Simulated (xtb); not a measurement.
**GFN1-xTB run of C2H5BNP (SMILES C#CB(N)P)**

Aim: the vertical singlet–triplet gap of C2H5BNP at GFN1-xTB, from 2 runs. 

The calculation is run with xtb 6.7.1.

17 further runs of the same task are left out: 17 set aside as unsound or not needed.

### Step 1. The molecule

C2H5BNP: 10 atoms, total charge 0, spin state singlet. SMILES: `C#CB(N)P`. Geometry: relaxed at GFN2-xTB. This is one conformer, not always the lowest.

Bond lengths: C1–C2 1.204 Å, C2–B3 1.516 Å, B3–N4 1.385 Å, B3–P5 1.927 Å, C1–H6 1.052 Å, N4–H7 1.007 Å, N4–H8 1.007 Å, P5–H9 1.385 Å, P5–H10 1.388 Å. Some angles: C1–C2–B3 177.8°, C2–B3–N4 120.4°, C2–B3–P5 119.8°, N4–B3–P5 119.7°, C2–C1–H6 179.7°, B3–N4–H7 123.4°, B3–N4–H8 123.5°, B3–P5–H9 96.6°, B3–P5–H10 96.2°, H7–N4–H8 113.1°.

### Step 2. Energy and gradient at GFN1-xTB

The input, struc.tmol:

```
$coord
     -3.843476170354      1.277058017761      2.389596479112  c
     -2.007871801937      0.471127620130      1.314569081335  c
      0.349674922101     -0.444671454386     -0.029536419328  b
      0.301505803184     -2.654120342037     -1.431713203800  n
      3.475754363763      1.382466940992      0.356402347104  p
     -5.451236259924      1.972987457677      3.330415527518  h
     -1.247578290217     -3.743377377532     -1.615734733816  h
      1.825532128172     -3.369287193902     -2.319449845366  h
      2.445664653229      3.782740372708      0.183284536827  h
      4.152030651983      1.325094855849     -2.177814872325  h
$end
```

The run is started by

```sh
$ xtb struc.tmol --gfn1 --grad > run.log 2> xtb.err
```

Log:

```text
* xtb version 6.7.1
[...]
[WARNING] Please study the warnings concerning your input carefully
-1- prog_main_parseArguments: The use of '--gfn1' is discouraged, please use '--gfn 1' next time
########################################################################
[...]
          :  # basis functions                  36          :
[...]
          :  # electrons                        26          :
[...]
          :  Hamiltonian                  GFN1-xTB          :
[...]
          :  net charge                          0          :
          :  unpaired electrons                  0          :
[...]
   *** convergence criteria satisfied after 11 iterations ***
[...]
         ::                     SUMMARY                     ::
         :::::::::::::::::::::::::::::::::::::::::::::::::::::
         :: total energy             -14.135179375913 Eh    ::
         :: gradient norm              0.023111485743 Eh/a0 ::
         :: HOMO-LUMO gap              3.699436613771 eV    ::
         ::.................................................::
         :: SCC energy               -14.377535199018 Eh    ::
         :: -> electrostatic           0.015189049154 Eh    ::
         :: repulsion energy           0.245916423501 Eh    ::
         :: dispersion energy         -0.003560600396 Eh    ::
         :: halogen bond corr.         0.000000000000 Eh    ::
         :: add. restraining           0.000000000000 Eh    ::
         :: total charge              -0.000000000000 e     ::
         :::::::::::::::::::::::::::::::::::::::::::::::::::::
[...]
        13        2.0000           -0.3884647             -10.5707 (HOMO)
        14                         -0.2525129              -6.8712 (LUMO)
[...]
     #   Z sym  total        # sym  WBO       # sym  WBO       # sym  WBO
 ---------------------------------------------------------------------------
     1   6 c    3.985 --     2 c    2.873     6 h    0.982
     2   6 c    3.954 --     1 c    2.873     3 b    1.041
     3   5 b    3.450 --     4 n    1.333     2 c    1.041     5 p    0.982
     4   7 n    3.279 --     3 b    1.333     8 h    0.932     7 h    0.928
     5  15 p    3.031 --     3 b    0.982    10 h    0.978     9 h    0.977
     6   1 h    0.995 --     1 c    0.982
     7   1 h    0.960 --     4 n    0.928
     8   1 h    0.964 --     4 n    0.932
     9   1 h    1.008 --     5 p    0.977
    10   1 h    1.008 --     5 p    0.978
 ---------------------------------------------------------------------------
[...]
          | TOTAL ENERGY              -14.135179375913 Eh   |
          | GRADIENT NORM               0.023111485743 Eh/α |
          | HOMO-LUMO GAP               3.699436613771 eV   |
           -------------------------------------------------
[...]
```

Standard error:

```text
normal termination of xtb
```

Wall time 0.039 s (1 thread of Intel Xeon Platinum 8559C (Emerald Rapids), shared host).

### Step 3. The triplet

The input, in.coord:

```
$coord angs
    -2.0338800     0.6757900     1.2645200  C
    -1.0625200     0.2493100     0.6956400  C
     0.1850400    -0.2353100    -0.0156300  B
     0.1595500    -1.4045000    -0.7576300  N
     1.8392900     0.7315700     0.1886000  P
    -2.8846700     1.0440600     1.7623800  H
    -0.6601900    -1.9809100    -0.8550100  H
     0.9660300    -1.7829500    -1.2274000  H
     1.2941900     2.0017400     0.0969900  H
     2.1971600     0.7012100    -1.1524500  H
$end
```

The run is started by

```sh
$ xtb in.coord --grad --gfn 1 -u 2 > out.txt 2> xtb.err
```

Log:

```text
* xtb version 6.7.1
[...]
          :  # basis functions                  36          :
[...]
          :  # electrons                        26          :
[...]
          :  Hamiltonian                  GFN1-xTB          :
[...]
          :  net charge                          0          :
          :  unpaired electrons                  2          :
[...]
   *** convergence criteria satisfied after 18 iterations ***
[...]
         ::                     SUMMARY                     ::
         :::::::::::::::::::::::::::::::::::::::::::::::::::::
         :: total energy             -13.981778592658 Eh    ::
         :: gradient norm              0.167380671009 Eh/a0 ::
         :: HOMO-LUMO gap              1.214549589986 eV    ::
         ::.................................................::
         :: SCC energy               -14.224134415770 Eh    ::
         :: -> electrostatic           0.019182492878 Eh    ::
         :: repulsion energy           0.245916423508 Eh    ::
         :: dispersion energy         -0.003560600396 Eh    ::
         :: halogen bond corr.         0.000000000000 Eh    ::
         :: add. restraining           0.000000000000 Eh    ::
         :: total charge               0.000000000159 e     ::
         :::::::::::::::::::::::::::::::::::::::::::::::::::::
[...]
        14        1.0000           -0.2415508              -6.5729 (HOMO)
        15                         -0.1969170              -5.3584 (LUMO)
[...]
     #   Z sym  total        # sym  WBO       # sym  WBO       # sym  WBO
 ---------------------------------------------------------------------------
     1   6 C    3.830 --     2 C    2.447     6 H    0.981     3 B    0.174
                             5 P    0.159
     2   6 C    3.915 --     1 C    2.447     3 B    1.227     5 P    0.169
     3   5 B    3.394 --     2 C    1.227     4 N    1.149     5 P    0.777
                             1 C    0.174
     4   7 N    3.166 --     3 B    1.149     8 H    0.936     7 H    0.916
     5  15 P    3.125 --     9 H    0.975    10 H    0.970     3 B    0.777
                             2 C    0.169     1 C    0.159
     6   1 H    0.996 --     1 C    0.981
     7   1 H    0.958 --     4 N    0.916
     8   1 H    0.965 --     4 N    0.936
     9   1 H    1.008 --     5 P    0.975
    10   1 H    1.005 --     5 P    0.970
[...]
          | TOTAL ENERGY              -13.981778592658 Eh   |
          | GRADIENT NORM               0.167380671009 Eh/α |
          | HOMO-LUMO GAP               1.214549589986 eV   |
           -------------------------------------------------
[...]
```

Standard error:

```text
normal termination of xtb
```

Wall time 0.038 s (1 thread of Intel Xeon Platinum 8559C (Emerald Rapids), shared host).

### Step 4. Outcome

At GFN1-xTB:

| quantity | value |
| --- | --- |
| singlet: total energy | -14.13518 Eh |
| singlet: dipole moment | 2.75 D |
| singlet: HOMO energy | -10.57 eV |
| singlet: LUMO energy | -6.87 eV |
| singlet: HOMO–LUMO gap | 3.70 eV |
| singlet: dispersion energy | -9.35 kJ/mol |
| singlet: largest force on an atom | 0.789 eV/Å |
| triplet: total energy | -13.98178 Eh |
| triplet: dipole moment | 2.79 D |
| triplet: HOMO energy (partly filled) | -6.57 eV |
| triplet: LUMO energy | -5.36 eV |
| triplet: dispersion energy | -9.35 kJ/mol |
| triplet: largest force on an atom | 5.811 eV/Å |
| vertical energy of the triplet above the singlet | 4.174 eV |

**Reading.** The method runs without spin polarisation, so open shells lack the exchange term that lowers high spin: such gaps come out too high and can have the wrong sign. The largest force (singlet) is 0.79 eV/Å: the shape isn't a stationary point for this species at this level. At this shape the triplet lies 4.17 eV (96 kcal/mol) above the singlet.
